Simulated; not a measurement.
# PdS2 (1T (CdI2) bulk type): from bands to localised orbitals, part 3 of 4

Aim: build maximally localised Wannier functions for PdS2 (1T (CdI2) bulk type) from several sets of trial orbitals, and check spreads and centres, and how well the models interpolate the bands. Plan: PBE, anion s p, 6×6×4; PBE, anion s p, 6×6×2; PBE, anion s p, 12×12×6; PBE, anion p, 6×6×4; PBE, metal d and anion p, 6×6×4; PBE, metal d and anion p, disentangled, 6×6×4; PBE, metal d, 6×6×4; r2SCAN, anion s p, 6×6×4; r2SCAN, metal d and anion p, 6×6×4 (level, trial orbitals, Wannier mesh).

Plane waves, PAW. The steps go on from the part before.

## 7. PBE, metal d and anion p, disentangled, 6×6×4

The input, input.yaml:

```yaml
crystal:
  lattice:
    - [3.5597704301, 0.0, 0.0]
    - [-1.7798852151, 3.0828516241, 0.0]
    - [0.0, 0.0, 4.7665702726]
  atoms:
    - { symbol: Pd, position: [0.0, 0.0, 0.0] }
    - { symbol: S, position: [0.3333333333, 0.6666666667, 0.2582536231] }
    - { symbol: S, position: [0.6666666667, 0.3333333333, 0.7417463769] }
kpoints:
  mp_grid: { grid: [6, 6, 4] }
  band_path:
    path:
      - [[0.0, 0.0, 0.0], [0.5, 2.456233692508e-17, 3.25655898736e-18], [0.3333333333333, 0.3333333333333, 3.25655898736e-18], [0.0, 0.0, 0.0], [1.670288135664e-35, -1.438270118163e-35, 0.5], [0.5, 2.456233692508e-17, 0.5], [0.3333333333333, 0.3333333333333, 0.5], [1.670288135664e-35, -1.438270118163e-35, 0.5]]
      - [[0.5, 2.456233692508e-17, 0.5], [0.5, 2.456233692508e-17, 3.25655898736e-18]]
      - [[0.3333333333333, 0.3333333333333, 0.5], [0.3333333333333, 0.3333333333333, 3.25655898736e-18]]
    npoints: 10
hamiltonian:
  xc: pbe
scf:
  occupations: { method: fermi_dirac, width: 0.02 }
  n_extra_bands: 11
output:
  forces: false
  stress: false
  eigenvalues: true
  wannier:
    kmesh: [6, 6, 4]
    projections: [{ species: Pd, l: d, shell: 4 }, { species: S, l: p, shell: 3 }]
    minimise: true
    write_hr: true
    conv_tol: 1.0e-08
    max_iter: 3000
    disentanglement: { window: [1.31, 20.31], frozen_window: [5.31, 12.31] }
```

On the command line:

```
$ dft run input.yaml --threads 4 --pin off --max-ram 3686MiB --backend cpu --events-out ev --progress --plain --runs-dir out
```

The program printed:

```text
Warning: RAYON_NUM_THREADS=4 ignored (pool sized by the plan → 4); use --threads N
scf.n_extra_bands = 11 over 15 filled bands (N_el = 30.0): the run solves 26 bands
Engine: dft, aarch64-unknown-linux-gnu
Pseudopotentials: kind: paw
Pseudopotential: Pd, paw, valence charge 18, recommended cutoff 420 eV (normal), Pd.paw
Pseudopotential: S, paw, valence charge 6, recommended cutoff 420 eV (normal), S.paw
Functional definition: PBE
  parameter kappa = 0.804
  parameter beta = 0.06672455060314922
  exchange = pbe_x(kappa = kappa, mu = beta*pi^2/3)
  correlation = pbe_c(beta = beta)
Crystal: 3 atoms, lattice volume = 52.310 Å³
Basis set: ecut = 420 eV, 993 PW (Γ)
Bands: 26, of which v1, the nominal top of the filled ones, is band 15 counted from 1 (14 counted from 0)
Symmetry: 12 space group operations
Space group: P-3m1 (ITA 164), of the structure as read, at distance tolerance 3.7e-5 Å
k-points: 24 of 144
Non-local potential: Pd, projectors of the file, l = 0: 2, l = 1: 2, l = 2: 2, l = 3: 1
Non-local potential: S, projectors of the file, l = 0: 2, l = 1: 2, l = 2: 2
PAW form: soft (Blöchl's): semilocal exchange-correlation on the pseudo side does not see the compensation charge
PAW one-centre angular grid: Pd, 590 points (default); XC on 64 Gauss nodes
PAW one-centre angular grid: S, 110 points (default); XC on 64 Gauss nodes
Initial density: superposition of atomic densities (neutral atoms: chi_scale 0, normalization atom), corrected by the library's trained network
Initial wavefunctions: pseudopotential atomic-orbital guess
Functional: x = pbe(κ = 0.804, μ = 0.2195149727645171), c = pbe(β = 0.06672455060314922)
SCF iter   1: F=—  HF=-8777.466780 eV  |F-HF|=—  |Δ(HF+E_count)|=         —  Δρ=2.37e-3  dr2=2.40e-3  ethr=1.77e-3  ⟨swp⟩=5.7  Hψ=3004  notcnv=0  defer=14
preconditioner: auto → Kerker (q_TF=auto, 2.487 Å⁻¹)  [metal: Δε(μ)=0.098 eV  Ē_g=13.977 eV  σ=0.020 eV  W_gap=0.50  n_scr=20 (ndim 8)  ℏωp=24.1 eV  f_vac=0.006  D(μ)=1.13/eV (n_scr^D=2)]
SCF iter   2: F=—  HF=-8777.467351 eV  |F-HF|=—  |Δ(HF+E_count)|=   5.71e-4  Δρ=1.20e-3  dr2=6.46e-4  ethr=7.99e-6  ⟨swp⟩=2.0  Hψ=1191  notcnv=0  defer=97
preconditioner: auto → Resta (q_TF=auto, 2.487 Å⁻¹)  ε∞=4.0  [insulator: Δε(μ)=0.103 eV  Ē_g=13.978 eV  σ=0.020 eV  W_gap=0.50  n_scr=20 (ndim 8)  ℏωp=24.1 eV  f_vac=0.006  D(μ)=1.13/eV (n_scr^D=2)  ε∞_Penn≈4.0]
SCF iter   3: F=—  HF=-8777.467639 eV  |F-HF|=—  |Δ(HF+E_count)|=   2.88e-4  Δρ=2.23e-4  dr2=3.79e-5  ethr=2.15e-6  ⟨swp⟩=2.0  Hψ=885  notcnv=0  defer=97
SCF iter   4: F=—  HF=-8777.467638 eV  |F-HF|=—  |Δ(HF+E_count)|=   7.38e-7  Δρ=7.77e-5  dr2=4.54e-6  ethr=1.26e-7  ⟨swp⟩=2.0  Hψ=734  notcnv=0  defer=97
SCF iter   5: F=—  HF=-8777.467639 eV  |F-HF|=—  |Δ(HF+E_count)|=   6.58e-7  Δρ=2.45e-5  dr2=2.16e-7  ethr=1.51e-8  ⟨swp⟩=2.0  Hψ=691  notcnv=0  defer=97
SCF iter   6: F=-8777.467639 eV  HF=-8777.467639 eV  |F-HF|=1.72e-9  |Δ(HF+E_count)|=   5.61e-8  Δρ=4.60e-6  dr2=7.71e-9  ethr=3.33e-10  ⟨swp⟩=6.6  Hψ=2031  notcnv=0
SCF 1 converged in 6 iterations: F = -8777.467639 eV  dr2 = 7.71e-9
NSCF: frozen V_eff on 93 k-points
NSCF: frozen V_eff on 27 k-points
the Wannier pass solved 27 of the 144 points of its mesh, and has the states at the others by symmetry: states obtained by the crystal's operations at points that were solved too leave a residual of 3.74e-13 eV (read by the count's bands and the next), within 1.11e-5 eV
SCF converged after 6 iterations
Free energy (F): -8777.467639 eV
Harris-Foulkes:  -8777.467639 eV  (|F-HF|=1.72e-9)
Internal energy: -8777.466309 eV  (E = F + TS)
E sigma→0 (E₀):  -8777.466974 eV
Entropy (-TS):   -0.001330 eV (-0.443 meV/atom)
Fermi energy:    10.782840 eV
--- Per-component energies (eV) ---
  E_band       = -279.237770
  E_kinetic    = 723.738616
  E_local      = -3174.142871  (includes V_loc(G=0)·N_el)
  E_nonlocal   = 272.916868
  E_hartree    = 1310.518320
  E_xc         = -362.379327
  E_vxc        = -385.965051  (∫ρ·V_xc dr)
  E_paw        = -4949.137655  (= ΣΔE_a)
  E_vpaw       = -336.823858  (= ΣTr[D̂ρ^β])
  E_aug_tail   = 0.000216  (compensation charges beyond the density's cutoff)
  E_ewald      = -2598.980476
  E_smearing   = -0.001330  (= −TS)
  E_closure    = -0.000000  (closes the sum)
  Σ components = -8777.467639   (vs F -8777.467639, Δ=0.00e0)
--- Band table (eV; the first three rows and the last of 24) ---
  k-point 0: bands = ["-75.0342", "-40.7587", "-40.7587", "-40.6717", "-4.2026", "-1.2521", "4.0315", "4.6954", "4.6954", "6.9937", "6.9937", "8.5705", "9.8980", "9.8980", "11.3076", "11.8592", "11.8592", "15.2370", "17.0187", "18.9324", "18.9324", "22.8267", "22.8267", "23.2526", "23.2526", "23.5204"]
  k-point 1: bands = ["-75.0342", "-40.7587", "-40.7587", "-40.6718", "-3.9249", "-1.8714", "4.7244", "4.7244", "4.8370", "6.9754", "6.9754", "8.4433", "9.6150", "9.6150", "10.4788", "12.2981", "12.2981", "15.8221", "17.8279", "18.6885", "18.6885", "21.4540", "21.4540", "22.8447", "23.2144", "23.7055"]
  k-point 2: bands = ["-75.0342", "-40.7587", "-40.7587", "-40.6719", "-3.3805", "-2.6972", "4.7540", "4.7540", "5.8336", "6.9593", "6.9593", "8.0554", "9.3871", "9.3871", "9.7668", "12.7092", "12.7092", "16.7685", "18.2822", "18.4191", "18.4191", "20.6589", "20.6589", "21.6124", "22.1980", "24.9840"]
  k-point 23: bands = ["-75.0333", "-40.7713", "-40.7713", "-40.6692", "-2.1359", "-2.1359", "4.6601", "4.6601", "5.9006", "6.5407", "6.5407", "6.8226", "7.3384", "8.3656", "8.3656", "12.5965", "12.5965", "18.9485", "18.9485", "18.9930", "19.2062", "21.4416", "21.4416", "21.4434", "22.4926", "24.0912"]
Wannier search: line search 1 of at most 3000: gauge-dependent spread (as the search counts it) 0.5827365 Å², largest recent change 2.0e-1 Å² and fall left 5.5e-5 Å² against conv_tol 1.0e-8 Å², 0 stops escaped
WARN: <dir> 320 periodic images of 320 elements of H(R) lie 4.88e-4 to 1.95e-3 Å beyond their element's nearest image, near the 9.77e-4 Å window within which an element is shared among its images; whether they share it moves the interpolated H(k) by 2.1e-3 eV (Frobenius norm, root mean square over the Brillouin zone); at the model's own mesh points H(k) does not change
```

Wall time 2.4 s (4 threads of Arm Neoverse V2, shared host); peak memory 0.33 GiB.

wannier.win, as written (k points left out):

```
! dft wannier90 interface
! projections by site (counted from 0) and shell: 0 4D, 1 3P, 2 3P
! states of the run's bands (counted from 1): 1-22
num_bands = 22
num_wann  = 11
num_iter  = 2000
conv_tol = 1e-8
conv_window = 5
dis_win_min = 1.31
dis_win_max = 20.31
dis_froz_min = 5.31
dis_froz_max = 12.31
dis_num_iter = 10000
guiding_centres = true
write_hr = true

begin unit_cell_cart
Ang
  3.55977043009581  2.8867476037577448e-11  0.0
  -1.779885215072905  3.0828516240891948  0.0
  0.0  0.0  4.7665702726
end unit_cell_cart

begin atoms_frac
Pd  0.0  0.0  0.0
S  0.3333333333333333  0.6666666666666666  0.2582536231
S  0.6666666666666666  0.3333333333333333  0.7417463769
end atoms_frac

mp_grid = 6 6 4
```

The windows are typed on the program's own energy scale, on which the last band filled by count tops at 11.31 eV (the bands overlap, so it is not filled everywhere).

The head of wannier.spreads.toml:

```toml
omega_i_ang2 = 13.921348319241964
omega_d_ang2 = 0.007633028029482243
omega_od_ang2 = 0.5749214593254593
omega_total_ang2 = 14.503902806596907
least_projectability = 0.5788965227852496
b_vectors_match_mmn = true
n_iter = 12
converged = true
rejected_fitted_steps = 0
dis_converged = true
dis_n_iter = 56
dis_n_moved = 0
dis_level_miss = 0.0015858282285245017
```

The functions (centres in Å, on-site energies from the highest level of the last filled band):

| n | x | y | z | spread (Å²) | on-site (eV) | nearest atoms | distance (Å) |
| --- | --- | --- | --- | --- | --- | --- | --- |
| 1 | 0.000 | 0.000 | 0.000 | 0.827 | -4.064 | Pd1 | 0.00 |
| 2 | 0.000 | 0.000 | 0.000 | 0.957 | -3.564 | Pd1 | 0.00 |
| 3 | 0.000 | 0.000 | 0.000 | 0.941 | -3.621 | Pd1 | 0.00 |
| 4 | 0.000 | 0.000 | 0.000 | 0.971 | -3.813 | Pd1 | 0.00 |
| 5 | 0.000 | 0.000 | 0.000 | 0.956 | -3.870 | Pd1 | 0.00 |
| 6 | 0.000 | 2.056 | 1.299 | 1.602 | -2.935 | S2 | 0.07 |
| 7 | 0.000 | 2.100 | 1.164 | 1.662 | -3.350 | S2 | 0.08 |
| 8 | 0.000 | 2.009 | 1.164 | 1.662 | -3.349 | S2 | 0.08 |
| 9 | 1.780 | 1.027 | 3.467 | 1.602 | -2.935 | S3 | 0.07 |
| 10 | 1.780 | 0.983 | 3.603 | 1.662 | -3.350 | S3 | 0.08 |
| 11 | 1.780 | 1.074 | 3.603 | 1.662 | -3.349 | S3 | 0.08 |

The largest hoppings ⟨m, 0|H|n, R⟩, one of each Hermitian pair (signs follow the phases of the functions):

| m | n | R | distance (Å) | t (eV) |
| --- | --- | --- | --- | --- |
| 3 | 8 | 0 0 0 | 2.32 | 1.270 |
| 11 | 3 | 1 1 1 | 2.32 | -1.270 |
| 7 | 2 | 0 1 0 | 2.34 | 0.886 |
| 10 | 2 | 1 0 1 | 2.34 | -0.886 |
| 7 | 2 | 1 1 0 | 2.34 | 0.886 |
| 10 | 2 | 0 0 1 | 2.34 | -0.886 |
| 4 | 6 | 0 0 0 | 2.43 | -0.864 |
| 9 | 4 | 1 1 1 | 2.43 | 0.864 |
| 11 | 4 | 1 1 1 | 2.32 | 0.813 |
| 4 | 8 | 0 0 0 | 2.32 | -0.813 |
| 11 | 2 | 0 0 1 | 2.38 | -0.762 |
| 8 | 2 | 1 1 0 | 2.38 | 0.762 |
| 8 | 2 | 0 1 0 | 2.38 | -0.762 |
| 11 | 2 | 1 0 1 | 2.38 | 0.762 |

Interpolated bands at the corners of the path, eV from the highest level of the last filled band (the lowest 3 left out):

| point | e4 | e5 | e6 | e7 | e8 | e9 | e10 | e11 |
| --- | --- | --- | --- | --- | --- | --- | --- | --- |
| Γ | -4.31 | -4.31 | -2.74 | -1.41 | -1.41 | 0.00 | 0.55 | 0.55 |
| M | -4.21 | -4.05 | -3.83 | -3.76 | -3.74 | -2.87 | 0.07 | 1.48 |
| K | -4.96 | -4.96 | -4.02 | -2.77 | -2.16 | -2.16 | -0.60 | -0.60 |
| Γ | -4.31 | -4.31 | -2.74 | -1.41 | -1.41 | 0.00 | 0.55 | 0.55 |
| A | -4.35 | -4.35 | -3.25 | -1.92 | -1.92 | -1.54 | 1.40 | 1.40 |
| L | -4.92 | -3.90 | -3.85 | -3.30 | -2.93 | -1.57 | 0.13 | 0.89 |
| H | -4.77 | -4.77 | -4.49 | -3.97 | -2.94 | -2.94 | 1.29 | 1.29 |
| A | -4.35 | -4.35 | -3.25 | -1.92 | -1.92 | -1.54 | 1.40 | 1.40 |
| L | -4.92 | -3.90 | -3.85 | -3.30 | -2.93 | -1.57 | 0.13 | 0.89 |
| M | -4.21 | -4.05 | -3.83 | -3.76 | -3.74 | -2.87 | 0.07 | 1.48 |
| H | -4.77 | -4.77 | -4.49 | -3.97 | -2.94 | -2.94 | 1.29 | 1.29 |
| K | -4.96 | -4.96 | -4.02 | -2.77 | -2.16 | -2.16 | -0.60 | -0.60 |

Along the path each interpolated band stays within 0.01, 0.01, 0.01, 0.01, 0.00, 0.01, 0.01, 0.01, 0.02, 0.02, 0.02 eV of the nearest computed level, from the lowest band up; bands outside the frozen window needn't match, and between the mesh's points a coarse mesh lets the others stray too.

## 8. PBE, metal d, 6×6×4

Edit input.yaml of step 7 so:

```diff
@@ -21,3 +21,3 @@
   occupations: { method: fermi_dirac, width: 0.02 }
-  n_extra_bands: 11
+  n_extra_bands: 6
 output:
@@ -28,3 +28,3 @@
     kmesh: [6, 6, 4]
-    projections: [{ species: Pd, l: d, shell: 4 }, { species: S, l: p, shell: 3 }]
+    projections: [{ species: Pd, l: d, shell: 4 }]
     minimise: true
@@ -33,2 +33,5 @@
     max_iter: 3000
-    disentanglement: { window: [1.31, 20.31], frozen_window: [5.31, 12.31] }
+  write_density: true
+  write_potential: true
+  elf: true
+  volumetric_format: npy
```

On the command line:

```
$ dft run input.yaml --threads 4 --pin off --max-ram 3686MiB --backend cpu --events-out ev --progress --plain --runs-dir out
```

The program printed:

```text
Warning: RAYON_NUM_THREADS=4 ignored (pool sized by the plan → 4); use --threads N
scf.n_extra_bands = 6 over 15 filled bands (N_el = 30.0): the run solves 21 bands
[... 9 set-up lines as earlier in the session ...]
Crystal: 3 atoms, lattice volume = 52.310 Å³
Basis set: ecut = 420 eV, 993 PW (Γ)
Bands: 21, of which v1, the nominal top of the filled ones, is band 15 counted from 1 (14 counted from 0)
[... 2 set-up lines as earlier in the session ...]
k-points: 24 of 144
[... 8 set-up lines as earlier in the session ...]
SCF iter   1: F=—  HF=-8777.466734 eV  |F-HF|=—  |Δ(HF+E_count)|=         —  Δρ=2.35e-3  dr2=2.34e-3  ethr=1.77e-3  ⟨swp⟩=6.2  Hψ=2545  notcnv=0
preconditioner: auto → Kerker (q_TF=auto, 2.487 Å⁻¹)  [metal: Δε(μ)=0.098 eV  Ē_g=11.034 eV  σ=0.020 eV  W_gap=0.50  n_scr=20 (ndim 8)  ℏωp=24.1 eV  f_vac=0.006  D(μ)=1.13/eV (n_scr^D=2)]
SCF iter   2: F=—  HF=-8777.467351 eV  |F-HF|=—  |Δ(HF+E_count)|=   6.16e-4  Δρ=1.19e-3  dr2=6.36e-4  ethr=7.79e-6  ⟨swp⟩=2.0  Hψ=1064  notcnv=0  defer=29
preconditioner: auto → Resta (q_TF=auto, 2.487 Å⁻¹)  ε∞=5.8  [insulator: Δε(μ)=0.103 eV  Ē_g=11.034 eV  σ=0.020 eV  W_gap=0.50  n_scr=20 (ndim 8)  ℏωp=24.1 eV  f_vac=0.006  D(μ)=1.13/eV (n_scr^D=2)  ε∞_Penn≈5.8]
SCF iter   3: F=—  HF=-8777.467634 eV  |F-HF|=—  |Δ(HF+E_count)|=   2.83e-4  Δρ=2.41e-4  dr2=6.90e-5  ethr=2.12e-6  ⟨swp⟩=2.0  Hψ=796  notcnv=0  defer=29
SCF iter   4: F=—  HF=-8777.467639 eV  |F-HF|=—  |Δ(HF+E_count)|=   5.44e-6  Δρ=9.28e-5  dr2=7.28e-6  ethr=2.30e-7  ⟨swp⟩=2.4  Hψ=632  notcnv=0  defer=29
SCF iter   5: F=—  HF=-8777.467639 eV  |F-HF|=—  |Δ(HF+E_count)|=   2.40e-7  Δρ=2.70e-5  dr2=3.35e-7  ethr=2.43e-8  ⟨swp⟩=2.0  Hψ=677  notcnv=0  defer=29
SCF iter   6: F=-8777.467639 eV  HF=-8777.467639 eV  |F-HF|=2.77e-9  |Δ(HF+E_count)|=   1.32e-8  Δρ=7.71e-6  dr2=2.78e-8  ethr=3.33e-10  ⟨swp⟩=5.7  Hψ=1561  notcnv=0
SCF 1 converged in 6 iterations: F = -8777.467639 eV  dr2 = 2.78e-8
NSCF: frozen V_eff on 93 k-points
NSCF: frozen V_eff on 27 k-points
the Wannier pass solved 27 of the 144 points of its mesh, and has the states at the others by symmetry: states obtained by the crystal's operations at points that were solved too leave a residual of 2.75e-13 eV (read by the count's bands and the next), within 1.11e-5 eV
SCF converged after 6 iterations
Free energy (F): -8777.467639 eV
Harris-Foulkes:  -8777.467639 eV  (|F-HF|=2.77e-9)
Internal energy: -8777.466309 eV  (E = F + TS)
E sigma→0 (E₀):  -8777.466974 eV
Entropy (-TS):   -0.001330 eV (-0.443 meV/atom)
Fermi energy:    10.782835 eV
--- Per-component energies (eV) ---
  E_band       = -279.238430
  E_kinetic    = 723.738791
  E_local      = -3174.149251  (includes V_loc(G=0)·N_el)
  E_nonlocal   = 272.918304
  E_hartree    = 1310.523689
  E_xc         = -362.379087
  E_vxc        = -385.964750  (∫ρ·V_xc dr)
  E_paw        = -4949.138495  (= ΣΔE_a)
  E_vpaw       = -336.824736  (= ΣTr[D̂ρ^β])
  E_aug_tail   = 0.000216  (compensation charges beyond the density's cutoff)
  E_ewald      = -2598.980476
  E_smearing   = -0.001330  (= −TS)
  E_closure    = 0.000000  (closes the sum)
  Σ components = -8777.467639   (vs F -8777.467639, Δ=0.00e0)
--- Band table (eV; the first three rows and the last of 24) ---
  k-point 0: bands = ["-75.0343", "-40.7588", "-40.7588", "-40.6718", "-4.2026", "-1.2521", "4.0315", "4.6954", "4.6954", "6.9937", "6.9937", "8.5705", "9.8980", "9.8980", "11.3077", "11.8592", "11.8592", "15.2370", "17.0187", "18.9324", "18.9324"]
  k-point 1: bands = ["-75.0343", "-40.7588", "-40.7588", "-40.6719", "-3.9249", "-1.8714", "4.7244", "4.7244", "4.8370", "6.9754", "6.9754", "8.4433", "9.6151", "9.6151", "10.4788", "12.2981", "12.2981", "15.8221", "17.8279", "18.6885", "18.6885"]
  k-point 2: bands = ["-75.0343", "-40.7588", "-40.7588", "-40.6720", "-3.3805", "-2.6972", "4.7540", "4.7540", "5.8336", "6.9593", "6.9593", "8.0554", "9.3872", "9.3872", "9.7668", "12.7092", "12.7092", "16.7686", "18.2823", "18.4192", "18.4192"]
  k-point 23: bands = ["-75.0334", "-40.7713", "-40.7713", "-40.6693", "-2.1358", "-2.1358", "4.6601", "4.6601", "5.9007", "6.5407", "6.5407", "6.8226", "7.3383", "8.3656", "8.3656", "12.5965", "12.5965", "18.9485", "18.9485", "18.9931", "19.2062"]
Wannier search: line search 1 of at most 3000: gauge-dependent spread (as the search counts it) 0.7522627 Å², largest recent change 4.7e-2 Å² and fall left 6.8e-5 Å² against conv_tol 1.0e-8 Å², 0 stops escaped
```

It took 1.7 s on 4 threads of Arm Neoverse V2, shared host; peak memory 0.32 GiB.

wannier.win, as written (k points left out):

```
! dft wannier90 interface
! projections by site (counted from 0) and shell: 0 4D
! states of the run's bands (counted from 1): combinations of 7-15
! their least projectability: 0.4344
num_bands = 5
num_wann  = 5
num_iter  = 2000
conv_tol = 1e-8
conv_window = 5
guiding_centres = true
write_hr = true

begin unit_cell_cart
Ang
  3.55977043009581  2.8867476037577448e-11  0.0
  -1.779885215072905  3.0828516240891948  0.0
  0.0  0.0  4.7665702726
end unit_cell_cart

begin atoms_frac
Pd  0.0  0.0  0.0
S  0.3333333333333333  0.6666666666666666  0.2582536231
S  0.6666666666666666  0.3333333333333333  0.7417463769
end atoms_frac

mp_grid = 6 6 4
```

wannier.win names the bands that the functions span: combinations of 7-15 (counted from 1; 15 are filled by count, though the bands overlap). Combinations are drawn from entangled bands, so such a model needn't follow any one band.

The head of wannier.spreads.toml:

```toml
omega_i_ang2 = 13.131168271928736
omega_d_ang2 = 0.0000000000000000002731518049678475
omega_od_ang2 = 0.7114010301900431
omega_total_ang2 = 13.842569302118779
least_projectability = 0.4344326807318709
b_vectors_match_mmn = true
n_iter = 41
converged = true
rejected_fitted_steps = 1
```

The functions (centres in Å, on-site energies from the highest level of the last filled band):

| n | x | y | z | spread (Å²) | on-site (eV) | nearest atoms | distance (Å) |
| --- | --- | --- | --- | --- | --- | --- | --- |
| 1 | 0.000 | 0.000 | 0.000 | 2.325 | -4.938 | Pd1 | 0.00 |
| 2 | 0.000 | 0.000 | 0.000 | 3.473 | -5.631 | Pd1 | 0.00 |
| 3 | 0.000 | 0.000 | 0.000 | 3.473 | -5.631 | Pd1 | 0.00 |
| 4 | 0.000 | 0.000 | 0.000 | 2.325 | -4.938 | Pd1 | 0.00 |
| 5 | 0.000 | 0.000 | 0.000 | 2.247 | -4.897 | Pd1 | 0.00 |

The largest hoppings ⟨m, 0|H|n, R⟩, one of each Hermitian pair (signs follow the phases of the functions):

| m | n | R | distance (Å) | t (eV) |
| --- | --- | --- | --- | --- |
| 1 | 1 | 1 1 0 | 3.56 | -0.389 |
| 4 | 4 | 1 0 0 | 3.56 | -0.389 |
| 5 | 5 | 0 1 0 | 3.56 | -0.320 |
| 1 | 2 | 0 0 0 | 0.00 | -0.234 |
| 3 | 4 | 0 0 0 | 0.00 | 0.234 |
| 3 | 3 | 1 1 0 | 3.56 | -0.231 |
| 2 | 2 | 1 0 0 | 3.56 | -0.231 |
| 4 | 1 | 0 1 0 | 3.56 | 0.192 |

Interpolated bands at the corners of the path, eV from the highest level of the last filled band:

| point | e1 | e2 | e3 | e4 | e5 |
| --- | --- | --- | --- | --- | --- |
| Γ | -6.61 | -6.61 | -5.78 | -4.31 | -4.31 |
| M | -5.99 | -5.56 | -5.36 | -3.83 | -3.74 |
| K | -6.28 | -6.28 | -4.84 | -4.84 | -4.02 |
| Γ | -6.61 | -6.61 | -5.78 | -4.31 | -4.31 |
| A | -6.55 | -6.55 | -5.43 | -4.35 | -4.35 |
| L | -6.22 | -5.55 | -4.57 | -3.88 | -3.85 |
| H | -5.15 | -5.15 | -4.57 | -4.57 | -3.97 |
| A | -6.55 | -6.55 | -5.43 | -4.35 | -4.35 |
| L | -6.22 | -5.55 | -4.57 | -3.88 | -3.85 |
| M | -5.99 | -5.56 | -5.36 | -3.83 | -3.74 |
| H | -5.15 | -5.15 | -4.57 | -4.57 | -3.97 |
| K | -6.28 | -6.28 | -4.84 | -4.84 | -4.02 |

Along the path each interpolated band stays within 0.71, 0.59, 0.83, 0.40, 0.52 eV of the nearest computed level, from the lowest band up.

(Continued in part 4 of 4.)
